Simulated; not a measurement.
# Al3Ga: one candidate structure

Where does Al3Ga go from the start given, Ni3Sn (D0_19) type (P6_3/mmc, No. 194)?

Method: DFT PBE, scalar-relativistic, plane waves, PAW.

**1. The system as given**

It takes space group P6_3/mmc (No. 194, hexagonal). Conventional cell: a = 5.709 Å, b = 5.709 Å, c = 4.582 Å, α = 90.00°, β = 90.00°, γ = 120.00°. Al (site symmetry mm2) is surrounded by 4 Ga at 2.82 to 2.85 Å and 8 Al at 2.82 to 2.86 Å. Around Ga (site symmetry -6m2) lie 12 Al at 2.82 to 2.85 Å.

Structure file:

```cif
data_structure
_symmetry_space_group_name_H-M 'P6_3/mmc'
_symmetry_Int_Tables_number 194
_cell_length_a 5.7086
_cell_length_b 5.7086
_cell_length_c 4.5820
_cell_angle_alpha 90.000
_cell_angle_beta 90.000
_cell_angle_gamma 120.000
_cell_volume 129.32
loop_
_atom_site_label
_atom_site_type_symbol
_atom_site_symmetry_multiplicity
_atom_site_Wyckoff_symbol
_atom_site_fract_x
_atom_site_fract_y
_atom_site_fract_z
_atom_site_occupancy
Al1 Al 6 h 0.83300 0.66600 0.25000 1
Ga1 Ga 2 c 0.33333 0.66667 0.25000 1
```

**2. Quick check of gap, pressure and forces**

input.yaml

```yaml
crystal:
  lattice:
    - [5.7086141036, 0.0, 0.0]
    - [-2.8543070518, 4.9438048341, 0.0]
    - [0.0, 0.0, 4.5820436134]
  atoms:
    - { symbol: Al, position: [0.833, 0.666, 0.25] }
    - { symbol: Al, position: [0.167, 0.833, 0.75] }
    - { symbol: Al, position: [0.334, 0.167, 0.25] }
    - { symbol: Al, position: [0.167, 0.334, 0.75] }
    - { symbol: Al, position: [0.833, 0.167, 0.25] }
    - { symbol: Al, position: [0.666, 0.833, 0.75] }
    - { symbol: Ga, position: [0.3333333333, 0.6666666667, 0.25] }
    - { symbol: Ga, position: [0.6666666667, 0.3333333333, 0.75] }
basis:
  ecutwfc: 420
kpoints:
  mp_grid: { grid: [6, 6, 4] }
hamiltonian:
  xc: pbe
scf:
  occupations: { method: gaussian, width: 0.1 }
  lower_state_search: "off"
output:
  forces: true
  stress: true
  eigenvalues: true
```

On the command line:

```sh
$ dft run input.yaml --threads 1 --pin off --max-ram 2560MiB --backend cpu --events-out ev --progress --plain --runs-dir out
```

Standard output, cut to the lines that bear on the results:

```text
Warning: RAYON_NUM_THREADS=1 ignored (pool sized by the plan → 1); use --threads N
[...]
Pseudopotentials: kind: paw
Pseudopotential: Al, paw, valence charge 3, recommended cutoff 420 eV (normal), Al.paw
Pseudopotential: Ga, paw, valence charge 13, recommended cutoff 420 eV (normal), Ga.paw
Functional definition: PBE
[...]
Crystal: 8 atoms, lattice volume = 129.316 Å³
Basis set: ecut = 420 eV, 2583 PW (Γ), exchange–correlation on 80×80×64 points (8 copies of the dense FFT grid, shifted against one another)
Bands: 30, of which v1, the nominal top of the filled ones, is band 22 counted from 1 (21 counted from 0)
Symmetry: 24 space group operations
Space group: P63/mmc (ITA 194), of the structure as read, at distance tolerance 5.1e-5 Å
k-points: 21 of 144
[...]
SCF iter   1: F=—  HF=-10790.393696 eV  |F-HF|=—  |Δ(HF+E_count)|=         —  Δρ=2.49e-3  dr2=6.71e-3  ethr=1.77e-3  ⟨swp⟩=6.7  Hψ=2926  notcnv=0  defer=2
[...]
SCF iter   6: F=-10790.390233 eV  HF=-10790.390233 eV  |F-HF|=6.76e-9  |Δ(HF+E_count)|=   2.95e-7  Δρ=3.94e-6  dr2=2.15e-8  ethr=2.27e-10  ⟨swp⟩=6.1  Hψ=2816  notcnv=0
[...]
SCF converged after 6 iterations
Free energy (F): -10790.390233 eV
[...]
E sigma→0 (E₀):  -10790.378357 eV
Entropy (-TS):   -0.023752 eV (-2.969 meV/atom)
Fermi energy:    9.184105 eV
[...]
--- Forces (eV/Å), atoms counted from 1 ---
  atom   1  Al     0.00000000     0.07477762     0.00000000
  atom   2  Al    -0.06475932     0.03738881     0.00000000
  atom   3  Al    -0.06475932    -0.03738881     0.00000000
  atom   4  Al     0.00000000    -0.07477762     0.00000000
  atom   5  Al     0.06475932    -0.03738881     0.00000000
  atom   6  Al     0.06475932     0.03738881     0.00000000
  atom   7  Ga     0.00000000    -0.00000000     0.00000000
  atom   8  Ga     0.00000000     0.00000000     0.00000000
[...]
--- Stress (GPa, compression-positive) ---
        4.138630       0.000000       0.000000
       -0.000000       4.138630       0.000000
        0.000000       0.000000       5.496521
  P = ⅓ Tr σ = 4.5913 GPa (45.913 kbar)
--- Band table (eV; the first three rows and the last of 21) ---
[...]
```

It took 5.7 s on 1 thread of Intel Xeon Platinum 8259CL at 2.50GHz (Skylake/Cascade Lake), shared host; peak memory 0.44 GiB.

Read-out: pressure 4.6 GPa, largest force 0.07 eV/Å, gap on this mesh none (metal). Stress or forces are large, so a loose relaxation on a coarse mesh comes first.

**3. A loose first relaxation**

Edit input.yaml of step 2 so:

```diff
@@ -27 +27,6 @@
   eigenvalues: true
+relax:
+  adjacent_minimum: "off"
+  f_tol: 0.04
+  max_steps: 70
+  cell: { stress_tol: 0.4 }
```

On the command line:

```sh
$ dft run input.yaml --threads 1 --pin off --max-ram 2560MiB --backend cpu --events-out ev --progress --plain --runs-dir out
```

Standard output:

```text
Warning: RAYON_NUM_THREADS=1 ignored (pool sized by the plan → 1); use --threads N
Engine: dft, x86_64-unknown-linux-gnu
[... 4 set-up lines as earlier in the session ...]
  parameter kappa = 0.804
  parameter beta = 0.06672455060314922
  exchange = pbe_x(kappa = kappa, mu = beta*pi^2/3)
  correlation = pbe_c(beta = beta)
Crystal: 8 atoms, lattice volume = 129.316 Å³
Basis set: ecut = 420 eV, 2583 PW (Γ), exchange–correlation on 80×80×64 points (8 copies of the dense FFT grid, shifted against one another)
Bands: 30, of which v1, the nominal top of the filled ones, is band 22 counted from 1 (21 counted from 0)
[... 2 set-up lines as earlier in the session ...]
k-points: 21 of 144
Non-local potential: Al, projectors of the file, l = 0: 2, l = 1: 2, l = 2: 1
Non-local potential: Ga, projectors of the file, l = 0: 2, l = 1: 2, l = 2: 3, l = 3: 1
PAW form: soft (Blöchl's): semilocal exchange-correlation on the pseudo side does not see the compensation charge
PAW one-centre angular grid: Al, 110 points (default); XC on 64 Gauss nodes
PAW one-centre angular grid: Ga, 590 points (default); XC on 64 Gauss nodes
Initial density: superposition of atomic densities (neutral atoms: chi_scale 0, normalization atom), corrected by the library's trained network
Initial wavefunctions: pseudopotential atomic-orbital guess
Functional: x = pbe(κ = 0.804, μ = 0.2195149727645171), c = pbe(β = 0.06672455060314922)
SCF iter   1: F=—  HF=-10790.393696 eV  |F-HF|=—  |Δ(HF+E_count)|=         —  Δρ=2.49e-3  dr2=6.71e-3  ethr=1.77e-3  ⟨swp⟩=6.7  Hψ=2926  notcnv=0  defer=2
preconditioner: auto → Kerker (q_TF=auto, 2.280 Å⁻¹)  [metal: Δε(μ)=0.011 eV  Ē_g=11.710 eV  σ=0.100 eV  W_gap=0.06  n_scr=26 (ndim 8)  ℏωp=21.7 eV  f_vac=0.000  D(μ)=4.79/eV (n_scr^D=32)]
SCF iter   2: F=—  HF=-10790.390736 eV  |F-HF|=—  |Δ(HF+E_count)|=   2.96e-3  Δρ=1.07e-3  dr2=1.73e-3  ethr=1.53e-5  ⟨swp⟩=2.0  Hψ=1020  notcnv=0  defer=3
SCF iter   3: F=—  HF=-10790.390246 eV  |F-HF|=—  |Δ(HF+E_count)|=   4.90e-4  Δρ=6.83e-4  dr2=7.18e-4  ethr=3.94e-6  ⟨swp⟩=2.0  Hψ=798  notcnv=0  defer=3
SCF iter   4: F=—  HF=-10790.390087 eV  |F-HF|=—  |Δ(HF+E_count)|=   1.59e-4  Δρ=1.43e-4  dr2=3.10e-5  ethr=1.63e-6  ⟨swp⟩=2.4  Hψ=836  notcnv=0  defer=3
SCF iter   5: F=—  HF=-10790.390233 eV  |F-HF|=—  |Δ(HF+E_count)|=   1.46e-4  Δρ=4.06e-5  dr2=1.37e-6  ethr=7.05e-8  ⟨swp⟩=2.0  Hψ=1040  notcnv=0  defer=3
SCF iter   6: F=-10790.390233 eV  HF=-10790.390233 eV  |F-HF|=6.75e-9  |Δ(HF+E_count)|=   2.96e-7  Δρ=3.94e-6  dr2=2.15e-8  ethr=2.27e-10  ⟨swp⟩=6.1  Hψ=2818  notcnv=0
SCF 1 converged in 6 iterations: F = -10790.390233 eV  dr2 = 2.15e-8
relax step   1: F+E_penalty+E_count = -10790.39023253 eV  Δ(F+E_penalty+E_count) = +0.000e0 eV  max|allowed force component| = 7.478e-2 eV/Å  Δτ_max = 0.0000 Å  P = +4.591 GPa  Ω = 129.316 Å³  (6 SCF iters, dr2 threshold 1.00e-7 eV, accepted)
Crystal: 8 atoms, lattice volume = 138.578 Å³
Basis set: ecut = 420 eV, 2691 PW (Γ), exchange–correlation on 80×80×64 points (8 copies of the dense FFT grid, shifted against one another)
Initial density: handed on by an earlier stage of this run
Initial wavefunctions: those handed on with the density
iter 1 solved again at ethr=2.35e-5 eV; its pass at ethr=3.10e-3 eV (dr2=1.03e-2 eV) is discarded
SCF iter   1: F=—  HF=-10790.508213 eV  |F-HF|=—  |Δ(HF+E_count)|=         —  Δρ=2.42e-3  dr2=1.08e-2  ethr=2.35e-5  ⟨swp⟩=2.1  Hψ=4162  notcnv=0
preconditioner: auto → Kerker (q_TF=auto, 2.253 Å⁻¹)  [metal: Δε(μ)=0.056 eV  Ē_g=11.503 eV  σ=0.100 eV  W_gap=0.29  n_scr=26 (ndim 8)  ℏωp=20.9 eV  f_vac=0.000  D(μ)=3.36/eV (n_scr^D=20)]
SCF iter   2: F=—  HF=-10790.503700 eV  |F-HF|=—  |Δ(HF+E_count)|=   4.51e-3  Δρ=1.48e-3  dr2=3.32e-3  ethr=2.35e-5  ⟨swp⟩=2.0  Hψ=840  notcnv=0
SCF iter   3: F=—  HF=-10790.502293 eV  |F-HF|=—  |Δ(HF+E_count)|=   1.41e-3  Δρ=7.07e-4  dr2=7.10e-4  ethr=7.56e-6  ⟨swp⟩=2.0  Hψ=861  notcnv=0
SCF iter   4: F=—  HF=-10790.501963 eV  |F-HF|=—  |Δ(HF+E_count)|=   3.30e-4  Δρ=1.71e-4  dr2=5.39e-5  ethr=1.61e-6  ⟨swp⟩=2.0  Hψ=1059  notcnv=0
SCF iter   5: F=—  HF=-10790.501944 eV  |F-HF|=—  |Δ(HF+E_count)|=   1.86e-5  Δρ=3.69e-5  dr2=1.15e-6  ethr=1.22e-7  ⟨swp⟩=2.9  Hψ=1071  notcnv=0
SCF iter   6: F=-10790.501944 eV  HF=-10790.501944 eV  |F-HF|=8.28e-9  |Δ(HF+E_count)|=   6.79e-7  Δρ=6.00e-6  dr2=3.70e-8  ethr=1.82e-9  ⟨swp⟩=6.4  Hψ=2773  notcnv=0
SCF 2 converged in 6 iterations: F = -10790.501944 eV  dr2 = 3.70e-8
relax step   2: F+E_penalty+E_count = -10790.50194378 eV  Δ(F+E_penalty+E_count) = -1.117e-1 eV  max|allowed force component| = 4.423e-3 eV/Å  Δτ_max = 0.0088 Å  P = -0.655 GPa  Ω = 138.578 Å³  energy of the carried Pulay correction = -3.804e-3 eV  (6 SCF iters, dr2 threshold 8.00e-7 eV, accepted)
Crystal: 8 atoms, lattice volume = 137.589 Å³
iter 1 solved again at ethr=1.16e-6 eV; its pass at ethr=3.10e-3 eV (dr2=5.12e-4 eV) is discarded
SCF iter   1: F=—  HF=-10790.511757 eV  |F-HF|=—  |Δ(HF+E_count)|=         —  Δρ=5.65e-4  dr2=5.74e-4  ethr=1.16e-6  ⟨swp⟩=2.2  Hψ=3756  notcnv=0
preconditioner: auto → Kerker (q_TF=auto, 2.256 Å⁻¹)  [metal: Δε(μ)=0.070 eV  Ē_g=11.449 eV  σ=0.100 eV  W_gap=0.38  n_scr=26 (ndim 8)  ℏωp=21.0 eV  f_vac=0.000  D(μ)=3.10/eV (n_scr^D=20)]
SCF iter   2: F=—  HF=-10790.511727 eV  |F-HF|=—  |Δ(HF+E_count)|=   2.96e-5  Δρ=3.68e-4  dr2=2.36e-4  ethr=1.16e-6  ⟨swp⟩=1.0  Hψ=630  notcnv=0
SCF iter   3: F=—  HF=-10790.511673 eV  |F-HF|=—  |Δ(HF+E_count)|=   5.37e-5  Δρ=1.35e-4  dr2=1.73e-5  ethr=5.36e-7  ⟨swp⟩=2.2  Hψ=912  notcnv=0
SCF iter   4: F=-10790.511649 eV  HF=-10790.511650 eV  |F-HF|=5.43e-7  |Δ(HF+E_count)|=   2.34e-5  Δρ=1.73e-5  dr2=5.31e-7  ethr=1.82e-9  ⟨swp⟩=6.3  Hψ=3603  notcnv=0
SCF 3 converged in 4 iterations: F = -10790.511649 eV  dr2 = 5.31e-7
relax step   3: F+E_penalty+E_count = -10790.51164935 eV  Δ(F+E_penalty+E_count) = -9.706e-3 eV  max|allowed force component| = 4.203e-3 eV/Å  Δτ_max = 0.0003 Å  P = -0.233 GPa  Ω = 137.589 Å³  energy of the carried Pulay correction = -3.410e-3 eV  (4 SCF iters, dr2 threshold 8.00e-7 eV, accepted)
Crystal: 8 atoms, lattice volume = 137.042 Å³
iter 1 solved again at ethr=4.30e-7 eV; its pass at ethr=3.10e-3 eV (dr2=1.89e-4 eV) is discarded
SCF iter   1: F=—  HF=-10790.513050 eV  |F-HF|=—  |Δ(HF+E_count)|=         —  Δρ=3.23e-4  dr2=2.09e-4  ethr=4.30e-7  ⟨swp⟩=2.1  Hψ=3598  notcnv=0
preconditioner: auto → Kerker (q_TF=auto, 2.258 Å⁻¹)  [metal: Δε(μ)=0.052 eV  Ē_g=11.465 eV  σ=0.100 eV  W_gap=0.29  n_scr=26 (ndim 8)  ℏωp=21.0 eV  f_vac=0.000  D(μ)=3.74/eV (n_scr^D=26)]
SCF iter   2: F=—  HF=-10790.513082 eV  |F-HF|=—  |Δ(HF+E_count)|=   3.14e-5  Δρ=2.10e-4  dr2=8.80e-5  ethr=4.30e-7  ⟨swp⟩=1.0  Hψ=630  notcnv=0
SCF iter   3: F=—  HF=-10790.513061 eV  |F-HF|=—  |Δ(HF+E_count)|=   2.04e-5  Δρ=7.34e-5  dr2=4.85e-6  ethr=2.00e-7  ⟨swp⟩=2.4  Hψ=1068  notcnv=0
SCF iter   4: F=-10790.513053 eV  HF=-10790.513054 eV  |F-HF|=1.41e-7  |Δ(HF+E_count)|=   7.80e-6  Δρ=1.02e-5  dr2=1.38e-7  ethr=9.14e-10  ⟨swp⟩=4.8  Hψ=3133  notcnv=0
SCF 4 converged in 4 iterations: F = -10790.513053 eV  dr2 = 1.38e-7
relax step   4: F+E_penalty+E_count = -10790.51305347 eV  Δ(F+E_penalty+E_count) = -1.404e-3 eV  max|allowed force component| = 4.234e-3 eV/Å  Δτ_max = 0.0007 Å  P = +0.022 GPa  Ω = 137.042 Å³  energy of the carried Pulay correction = -3.191e-3 eV  (4 SCF iters, dr2 threshold 4.02e-7 eV, accepted)
Initial wavefunctions: pseudopotential atomic-orbital guess (no wavefunctions were taken with the density)
iter 1 solved again at ethr=8.41e-7 eV; its pass at ethr=3.10e-3 eV (dr2=3.70e-4 eV) is discarded
SCF iter   1: F=—  HF=-10790.515993 eV  |F-HF|=—  |Δ(HF+E_count)|=         —  Δρ=5.21e-4  dr2=8.77e-6  ethr=8.41e-7  ⟨swp⟩=2.1  Hψ=4168  notcnv=0
preconditioner: auto → Kerker (q_TF=auto, 2.258 Å⁻¹)  [metal: Δε(μ)=0.055 eV  Ē_g=11.467 eV  σ=0.100 eV  W_gap=0.30  n_scr=26 (ndim 8)  ℏωp=21.0 eV  f_vac=0.000  D(μ)=3.74/eV (n_scr^D=26)]
SCF iter   2: F=—  HF=-10790.516806 eV  |F-HF|=—  |Δ(HF+E_count)|=   8.13e-4  Δρ=2.67e-4  dr2=3.37e-6  ethr=1.99e-8  ⟨swp⟩=2.0  Hψ=887  notcnv=0
SCF iter   3: F=—  HF=-10790.517046 eV  |F-HF|=—  |Δ(HF+E_count)|=   2.40e-4  Δρ=4.83e-5  dr2=9.13e-8  ethr=7.65e-9  ⟨swp⟩=2.0  Hψ=848  notcnv=0
SCF iter   4: F=—  HF=-10790.517054 eV  |F-HF|=—  |Δ(HF+E_count)|=   7.60e-6  Δρ=6.78e-6  dr2=8.80e-9  ethr=2.07e-10  ⟨swp⟩=2.0  Hψ=1097  notcnv=0
SCF iter   5: F=-10790.517054 eV  HF=-10790.517054 eV  |F-HF|=8.46e-10  |Δ(HF+E_count)|=   1.39e-7  Δρ=8.15e-7  dr2=4.79e-10  ethr=1.16e-11  ⟨swp⟩=4.7  Hψ=2165  notcnv=0
SCF 5 converged in 5 iterations: F = -10790.517054 eV  dr2 = 4.79e-10
relax step   5: F+E_penalty+E_count = -10790.51705381 eV  Δ(F+E_penalty+E_count) = -4.000e-3 eV  max|allowed force component| = 4.480e-3 eV/Å  Δτ_max = 0.0000 Å  P = +0.056 GPa  Ω = 137.042 Å³  stress off target by 1.29e-1 GPa  SCF on the basis re-selected at this cell (its energy is not comparable with the rows above)  (5 SCF iters)
basis re-selected at this cell: Δ(F+E_penalty+E_count) = -4.000e-3 eV, ΔP = +0.034 GPa vs the last step (what re-selecting the basis moved, of the pressure what is left beyond the Pulay correction that the steps carried, after the strain that the cell walked since its last selection, with what the two solves' SCF thresholds leave and, on support functions, any second-order correction that the steps lacked; it is no measure of the basis error at this ecutwfc). This SCF's stress stands 1.29e-1 GPa from its target on what of the cell is left free (relax.cell.stress_tol is 4.00e-1 GPa) and its largest allowed force component is 4.48e-3 eV/Å (relax.f_tol is 4.00e-2 eV/Å): within both
SCF converged after 5 iterations
Free energy (F): -10790.517054 eV
Harris-Foulkes:  -10790.517054 eV  (|F-HF|=8.46e-10)
Internal energy: -10790.498349 eV  (E = F + TS)
E sigma→0 (E₀):  -10790.507701 eV
Entropy (-TS):   -0.018705 eV (-2.338 meV/atom)
Fermi energy:    8.471507 eV
--- Per-component energies (eV) ---
  E_band       = -30.237465
  E_kinetic    = 363.709761
  E_local      = -4567.353677  (includes V_loc(G=0)·N_el)
  E_nonlocal   = 908.299709
  E_hartree    = 2194.983134
  E_xc         = -376.264027
  E_vxc        = -289.028728  (∫ρ·V_xc dr)
  E_paw        = -6776.377927  (= ΣΔE_a)
  E_vpaw       = -835.829880  (= ΣTr[D̂ρ^β])
  E_aug_tail   = -0.000258  (compensation charges beyond the density's cutoff)
  E_ewald      = -2537.495064
  E_smearing   = -0.018705  (= −TS)
  E_closure    = 0.000000  (closes the sum)
  Σ components = -10790.517054   (vs F -10790.517054, Δ=0.00e0)
--- Forces (eV/Å), atoms counted from 1 ---
  atom   1  Al     0.00000000     0.00447996    -0.00000000
  atom   2  Al    -0.00387976     0.00223998     0.00000000
  atom   3  Al    -0.00387976    -0.00223998     0.00000000
  atom   4  Al     0.00000000    -0.00447996     0.00000000
  atom   5  Al     0.00387976    -0.00223998    -0.00000000
  atom   6  Al     0.00387976     0.00223998    -0.00000000
  atom   7  Ga    -0.00000000    -0.00000000    -0.00000000
  atom   8  Ga     0.00000000     0.00000000     0.00000000
  max |Σ_I F_I| component: 2.10e-17 eV/Å
--- Stress (GPa, compression-positive) ---
        0.019987       0.000000      -0.000000
        0.000000       0.019987      -0.000000
       -0.000000      -0.000000       0.129126
  P = ⅓ Tr σ = 0.0564 GPa (0.564 kbar)
--- Band table (eV; the first three rows and the last of 21) ---
  k-point 0: bands = ["-6.3933", "-6.3699", "-6.3699", "-6.3694", "-6.3694", "-6.3664", "-6.3654", "-6.3654", "-6.3497", "-6.3497", "-2.7000", "2.3159", "3.2332", "3.3488", "3.3488", "3.5092", "3.5092", "3.9630", "4.1420", "8.9823", "9.1231", "9.2177", "9.2177", "9.2901", "9.5006", "9.5006", "9.9066", "10.2833", "10.2833", "10.6008"]
  k-point 1: bands = ["-6.3840", "-6.3802", "-6.3802", "-6.3727", "-6.3727", "-6.3647", "-6.3571", "-6.3571", "-6.3476", "-6.3476", "-2.2871", "0.9496", "3.0504", "3.6187", "3.7373", "3.7373", "3.9036", "3.9036", "6.2597", "6.7213", "7.0319", "7.0319", "7.2661", "7.2661", "7.5893", "12.7877", "13.0124", "13.1226", "13.1226", "13.4765"]
  k-point 2: bands = ["-6.3814", "-6.3814", "-6.3814", "-6.3814", "-6.3689", "-6.3689", "-6.3490", "-6.3490", "-6.3490", "-6.3490", "-1.0527", "-1.0527", "4.1964", "4.1964", "4.6478", "4.6478", "4.6478", "4.6478", "4.8104", "4.8104", "5.5620", "5.5620", "5.5620", "5.5620", "11.8135", "11.8135", "15.3706", "15.3706", "15.4027", "15.4027"]
  k-point 20: bands = ["-6.3705", "-6.3705", "-6.3695", "-6.3695", "-6.3651", "-6.3651", "-6.3612", "-6.3612", "-6.3609", "-6.3609", "0.5185", "0.5185", "1.1662", "1.1662", "1.1667", "1.1667", "6.2775", "6.2775", "7.0897", "7.0897", "7.1290", "7.1290", "12.0189", "12.0189", "12.1962", "12.1962", "12.3629", "12.3629", "12.4091", "12.4091"]
--- Relaxed structure (4 steps of the walk, 4 accepted, 1 SCFs on fresh bases) ---
  F+E_penalty+E_count = -10790.51705381 eV   max|allowed force component| = 4.480e-3 eV/Å   (the final SCF, on the basis selected at the relaxed cell)
  cell:  # Å, volume = 137.0421 Å³
    - [5.774013502180795, 0.0, 0.0]
    - [-2.8870067510903974, 5.000442374682923, 0.0]
    - [0.0, 0.0, 4.746436251911669]
  atoms:
    - { symbol: Al, position: [0.8339914782707862, 0.6679829565415726, 0.25] }
    - { symbol: Al, position: [0.16600852172921376, 0.8339914782707863, 0.7499999999999999] }
    - { symbol: Al, position: [0.3320170434584274, 0.1660085217292137, 0.25] }
    - { symbol: Al, position: [0.1660085217292137, 0.3320170434584274, 0.7499999999999999] }
    - { symbol: Al, position: [0.8339914782707862, 0.1660085217292137, 0.25] }
    - { symbol: Al, position: [0.6679829565415727, 0.8339914782707863, 0.7499999999999999] }
    - { symbol: Ga, position: [0.3333333333333333, 0.6666666666666667, 0.25] }
    - { symbol: Ga, position: [0.6666666666666666, 0.3333333333333333, 0.7499999999999999] }
```

Wall time 30 s (1 thread of Intel Xeon Platinum 8259CL at 2.50GHz (Skylake/Cascade Lake), shared host); peak memory 0.44 GiB.

The steps of the relaxation:

```csv
step,E - E(step 1) (eV/cell),largest force component (eV/Å),pressure (GPa),volume (Å³)
1,0.0000,0.0748,4.59,129.32
2,-0.1117,0.0044,-0.66,138.58
3,-0.1214,0.0042,-0.23,137.59
4,-0.1228,0.0042,0.02,137.04
5,-0.1268,0.0045,0.06,137.04
```

Step 1 is the start. Step 5 repeats the geometry before it on a plane-wave basis chosen anew for that cell, so its energy need not be comparable with the rows above.

|  | before | after | change |
| --- | --- | --- | --- |
| a (Å) | 5.709 | 5.774 | +1.1 % |
| b (Å) | 5.709 | 5.774 | +1.1 % |
| c (Å) | 4.582 | 4.746 | +3.6 % |
| volume (Å³/atom) | 16.16 | 17.13 | +6.0 % |
| shortest distance (Å) | 2.820 | 2.876 | +2.0 % |
| space group (0.01 Å) | P6_3/mmc | P6_3/mmc | same |

Forces and stress were held to the start's 24 operations: a distortion of lower symmetry was not tested.

[end of part 1 of 2]
